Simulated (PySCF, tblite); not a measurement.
# CBr4: fragmentation of the cation, part 2 of 2

tblite 0.8.0 and PySCF 2.14.0. Atoms count from 0. Earlier steps stand in the parts before.

### 14 Geometry optimisation at PBE0-D3(BJ)/def2-SVP

This step treats CBr₃+, `BrC(Br)=[Br+]`.

Job settings and geometry (Å):

```
{"job": {"xc": "PBE0", "basis": "def2-SVP", "d3": "d3bj", "grid": 1, "kind": "geom"}, "charge": 1, "multiplicity": 1}
C     -0.318692    -0.331395    -0.139738
Br    -1.122728    -0.142575     1.482901
Br     1.015457    -1.551196    -0.357693
Br    -0.850187     0.700527    -1.542983
```

The log of the run:

```text
step   0  E = -7758.31898701  max force = 0.007289
step   1  E = -7758.31930827  max force = 0.001642
step   2  E = -7758.31931901  max force = 0.000616
step   3  E = -7758.31931285  max force = 0.000837
step   4  E = -7758.31932111  max force = 0.000244
optimisation converged
```

It took 21 s on 1 thread of Intel Xeon 6975P-C, shared host.

Along the way:

| step | energy from step 0 (eV) | largest force component (eV/Å) |
| --- | --- | --- |
| 0 | 0.0000 | 0.3748 |
| 1 | -0.0087 | 0.0844 |
| 2 | -0.0090 | 0.0317 |
| 3 | -0.0089 | 0.0430 |
| 4 | -0.0091 | 0.0125 |

Close pairs (by a distance rule), those that changed most:

```csv
bond,before (Å),after (Å),change (Å)
C0–Br3,1.821,1.807,-0.014
C0–Br2,1.821,1.808,-0.013
C0–Br1,1.821,1.808,-0.013
```

The final coordinates are the input of the step that follows.

```csv
at the end point,value
point group (found at 0.08 Å tolerance),D3h
"rotational constants (GHz, main isotopes)","1.307, 1.306, 0.653"
```

### 15 Single point (CBr3+): wB97X-D3(BJ)/def2-TZVP

Geometry: PBE0-D3(BJ)/def2-SVP.

Job settings and geometry (Å):

```
{"job": {"kind": "sp", "xc": "wB97X", "basis": "def2-TZVP", "d3": "d3bj", "grid": 2}, "charge": 1, "multiplicity": 1}
C     -0.319973    -0.332331    -0.139925
Br     0.479381    -1.520618     0.962986
Br     0.205208    -0.203702    -1.864756
Br    -1.640834     0.731945     0.484132
```

The log of the run:

```text
coarse grid: 27176 points
cycle   1  E = -7759.7150804383  dE = -1.895e+00  |g| = 1.029e+00  |ddm| = 2.155e+00
cycle   2  E = -7759.4482377209  dE =  2.668e-01  |g| = 1.582e+00  |ddm| = 1.506e+00
cycle   3  E = -7759.9808789824  dE = -5.326e-01  |g| = 1.834e-01  |ddm| = 8.668e-01
cycle   4  E = -7759.9828796164  dE = -2.001e-03  |g| = 6.636e-02  |ddm| = 1.214e-01
cycle   5  E = -7759.9837191638  dE = -8.395e-04  |g| = 5.692e-03  |ddm| = 4.555e-02
cycle   6  E = -7759.9837359274  dE = -1.676e-05  |g| = 1.387e-03  |ddm| = 9.203e-03
cycle   7  E = -7759.9837374914  dE = -1.564e-06  |g| = 3.268e-04  |ddm| = 2.883e-03
final grid: 50432 points
cycle   8  E = -7759.9837389907  dE = -9.516e-08  |g| = 1.406e-04  |ddm| = 7.066e-04
cycle   9  E = -7759.9837390029  dE = -1.219e-08  |g| = 1.181e-04  |ddm| = 2.456e-04
cycle  10  E = -7759.9837390066  dE = -3.753e-09  |g| = 4.983e-05  |ddm| = 1.033e-04
converged SCF energy = -7759.9837390066
```

Run time: 6.3 s. Hardware: 1 thread of Intel Xeon 6975P-C, shared host; peak memory 0.75 GiB.

### 16 Geometry optimisation with GFN2-xTB

This step treats CBr₂+ (doublet), labelled `Br[C]=[Br+]` (the label fixes atoms and charge, not where charge and spin sit).

Job settings and geometry (Å):

```
{"job": {"kind": "relax", "xc": "GFN2-xTB", "basis": "xTB"}, "charge": 1, "multiplicity": 2}
C     -0.303700    -0.338400    -0.145200
Br     0.194500    -0.195000    -1.887800
Br    -1.623400     0.724300     0.487300
```

The log of the run:

```text
step      E/eV     max force
  0    -262.34910    2.679
  1    -262.48461    1.738
  2    -262.57797    1.197
  3    -262.61051    0.935
  4    -262.67527    0.093
  5    -262.67568    0.026
  6    -262.67571    0.001
```

Step by step:

```
step  energy from step 0 (eV)  largest force (eV/Å)
   0                   0.0000                2.6787
   1                  -0.1355                1.7381
   2                  -0.2289                1.1967
   3                  -0.2614                0.9354
   4                  -0.3262                0.0935
   5                  -0.3266                0.0264
   6                  -0.3266                0.0010
```

Distances of close pairs at the start and the end, largest changes first:

```
  bond  before (Å)  after (Å)  change (Å)
C0–Br1       1.818      1.741      -0.077
C0–Br2       1.809      1.741      -0.067
```

The final coordinates are the input of the step that follows.

### 17 Infrared spectrum with GFN2-xTB

Job settings and geometry (Å):

```
{"job": {"kind": "ir", "xc": "GFN2-xTB", "basis": "xTB"}, "charge": 1, "multiplicity": 2}
C     -0.393459    -0.205484    -0.269800
Br     0.278056    -0.281565    -1.874795
Br    -1.617234     0.677885     0.598939
```

The log of the run:

```text
mode    cm-1     km/mol
  1     203.6      1.22
  2     565.4      1.97
  3    1090.0     15.29
ZPE 11.120  H(298)-E 23.033  G(298)-E -63.083 kJ/mol  S 288.83 J/(mol K)
```

The strongest bands and the atoms that carry them (share of the mass-weighted mode):

| cm⁻¹ | km/mol | atoms |
| --- | --- | --- |
| 204 | 1.2 | Br2 38 %, Br1 38 %, C0 23 % |
| 565 | 2.0 | C0 70 %, Br1 15 %, Br2 15 % |
| 1090 | 15.3 | C0 92 % |

### 18 Geometry optimisation at PBE0-D3(BJ)/def2-SVP

This step treats CBr₂+ (doublet), labelled `Br[C]=[Br+]` (the label fixes atoms and charge, not where charge and spin sit).

Job settings and geometry (Å):

```
{"job": {"xc": "PBE0", "basis": "def2-SVP", "d3": "d3bj", "grid": 1, "kind": "geom"}, "charge": 1, "multiplicity": 2}
C     -0.393459    -0.205484    -0.269800
Br     0.278056    -0.281565    -1.874795
Br    -1.617234     0.677885     0.598939
```

The log of the run:

```text
step   0  E = -5184.68843481  max force = 0.001573
step   1  E = -5184.68845364  max force = 0.000416
step   2  E = -5184.68845592  max force = 0.000261
optimisation converged
```

Run time: 7.5 s. Hardware: 1 thread of Intel Xeon 6975P-C, shared host.

Along the way:

```csv
step,energy from step 0 (eV),largest force component (eV/Å)
0,0.0000,0.0809
1,-0.0005,0.0214
2,-0.0006,0.0134
```

Close pairs (by a distance rule), those that changed most:

```
  bond  before (Å)  after (Å)  change (Å)
C0–Br1       1.741      1.741      -0.001
C0–Br2       1.741      1.741      -0.001
```

The final coordinates are the input of the step that follows.

```
                         at the end point                value
  point group (found at 0.08 Å tolerance)                  C2v
rotational constants (GHz, main isotopes)  114.4, 1.216, 1.203
                                     ⟨S²⟩                0.758
```

### 19 Single point (CBr2+ (doublet)): wB97X-D3(BJ)/def2-TZVP

Geometry: PBE0-D3(BJ)/def2-SVP.

Job settings and geometry (Å):

```
{"job": {"kind": "sp", "xc": "wB97X", "basis": "def2-TZVP", "d3": "d3bj", "grid": 2}, "charge": 1, "multiplicity": 2}
C     -0.376764    -0.213364    -0.272231
Br    -2.041204    -0.044572     0.208386
Br     0.685381     0.448951    -1.481775
```

The log of the run:

```text
coarse grid: 19848 points
cycle   1  E = -5185.6661704911  dE = -1.125e+00  |g| = 5.574e-01  |ddm| = 1.434e+00
cycle   2  E = -5185.6055719031  dE =  6.060e-02  |g| = 6.978e-01  |ddm| = 8.616e-01
cycle   3  E = -5185.8248193180  dE = -2.192e-01  |g| = 1.259e-01  |ddm| = 4.481e-01
cycle   4  E = -5185.8286309780  dE = -3.812e-03  |g| = 3.345e-02  |ddm| = 9.365e-02
cycle   5  E = -5185.8294951044  dE = -8.641e-04  |g| = 8.103e-03  |ddm| = 4.812e-02
cycle   6  E = -5185.8296761185  dE = -1.810e-04  |g| = 4.063e-03  |ddm| = 2.526e-02
cycle   7  E = -5185.8297340722  dE = -5.795e-05  |g| = 1.519e-03  |ddm| = 1.740e-02
cycle   8  E = -5185.8297429265  dE = -8.854e-06  |g| = 5.660e-04  |ddm| = 6.714e-03
final grid: 37360 points
cycle   9  E = -5185.8297331971  dE = -6.941e-07  |g| = 3.725e-04  |ddm| = 9.542e-04
cycle  10  E = -5185.8297334820  dE = -2.849e-07  |g| = 3.036e-04  |ddm| = 6.410e-04
cycle  11  E = -5185.8297335872  dE = -1.052e-07  |g| = 1.919e-04  |ddm| = 3.054e-04
cycle  12  E = -5185.8297337355  dE = -1.483e-07  |g| = 6.832e-05  |ddm| = 7.249e-04
cycle  13  E = -5185.8297337486  dE = -1.305e-08  |g| = 1.975e-05  |ddm| = 2.123e-04
cycle  14  E = -5185.8297337501  dE = -1.518e-09  |g| = 5.453e-06  |ddm| = 7.836e-05
converged SCF energy = -5185.8297337501
```

Wall time 5.1 s (1 thread of Intel Xeon 6975P-C, shared host).

### 20 Fragmentation of the cation: wB97X-D3(BJ)/def2-TZVP

This step combines the energies above: geometries from PBE0-D3(BJ)/def2-SVP, zero-point and thermal terms from GFN2-xTB.

Job settings and geometry (Å):

```
{"job": {"kind": "ms", "cap": 8, "geom": {"xc": "PBE0", "basis": "def2-SVP", "d3": "d3bj", "grid": 1}, "level": {"xc": "wB97X", "basis": "def2-TZVP", "d3": "d3bj"}}, "charge": 0, "multiplicity": 1}
Br     1.314276     1.339775     0.476455
C      0.003385     0.001304    -0.007562
Br    -1.227019    -0.256711     1.464168
Br     0.901274    -1.668654    -0.397877
Br    -0.974259     0.589877    -1.570534
```

Output (the driver's rows laid out field by field):

```text
fragmentation thresholds of the radical cation, wB97X-D3(BJ)/def2-TZVP // PBE0-D3(BJ)/def2-SVP

row 1
  mz                      249
  route                   bond cut
  ion                     formula CBr3, charge 1, multiplicity 1, smiles BrC(Br)=[Br+], kept yes, pieces 1, point_group D3h
  lost                    formula Br, charge 0, multiplicity 2, smiles [Br], kept yes, pieces 1
  threshold_ev            10.463
  electronic_ev           10.4618
  enthalpy                1009.79

row 2
  mz                      170
  route                   bond cut
  ion                     formula CBr2, charge 1, multiplicity 2, smiles Br[C]=[Br+], kept yes, pieces 1, point_group C2v
  lost                    formula Br, charge 0, multiplicity 2, smiles [Br], kept yes, pieces 1; formula Br, charge 0, multiplicity 2, smiles [Br], kept yes, pieces 1
  from_mz                 249
  threshold_ev            14.0019
  electronic_ev           14.0436
  enthalpy                1353.67
```

Wall time 5.4 min (1 thread of Intel Xeon 6975P-C, shared host).

Some single points behind these values are not shown above.

From this job:

```csv
quantity,value
vertical ionisation,10.69 eV
adiabatic ionisation,10.59 eV
```

Thresholds above the neutral molecule, for the routes that were computed (an m/z can be reached lower by another route):

```
m/z            ion         lost     route     eV
249  BrC(Br)=[Br+]         [Br]  bond cut  10.46
170    Br[C]=[Br+]  [Br] + [Br]  bond cut  14.00
```

### 21 Results

The summary covers parts 1 to 2.

| quantity | value |
| --- | --- |
| strongest single infrared mode (GFN2-xTB) | 148 cm⁻¹, 22 km/mol |
| zero-point energy (GFN2-xTB) | 3.6 kcal/mol |
| point group | Td |
| rotational constants (main isotopes) | 0.64, 0.64, 0.64 GHz |
| vertical ionisation (step 20, wB97X-D3(BJ)/def2-TZVP) | 10.69 eV |
| adiabatic ionisation (step 20, wB97X-D3(BJ)/def2-TZVP) | 10.59 eV |
| lowest fragment | m/z 249 at 10.46 eV |

No mode is imaginary among the 9: a minimum at this level. Unscaled tight-binding wavenumbers are off by several per cent, some by more. Its intensities can rank the bands wrongly. With PBE0/def2-SVP, its start was all but relaxed already: 2 steps gained 1.9 meV. Steps that list no spin-orbit terms leave them out, which matters at and beside the heavy atoms. At wB97X-D3(BJ)/def2-TZVP the lowest of the channels listed gives m/z 249; these are thermochemical thresholds for the fragments as drawn, without barriers or kinetic shifts, and lower isomers or channels can be missing.
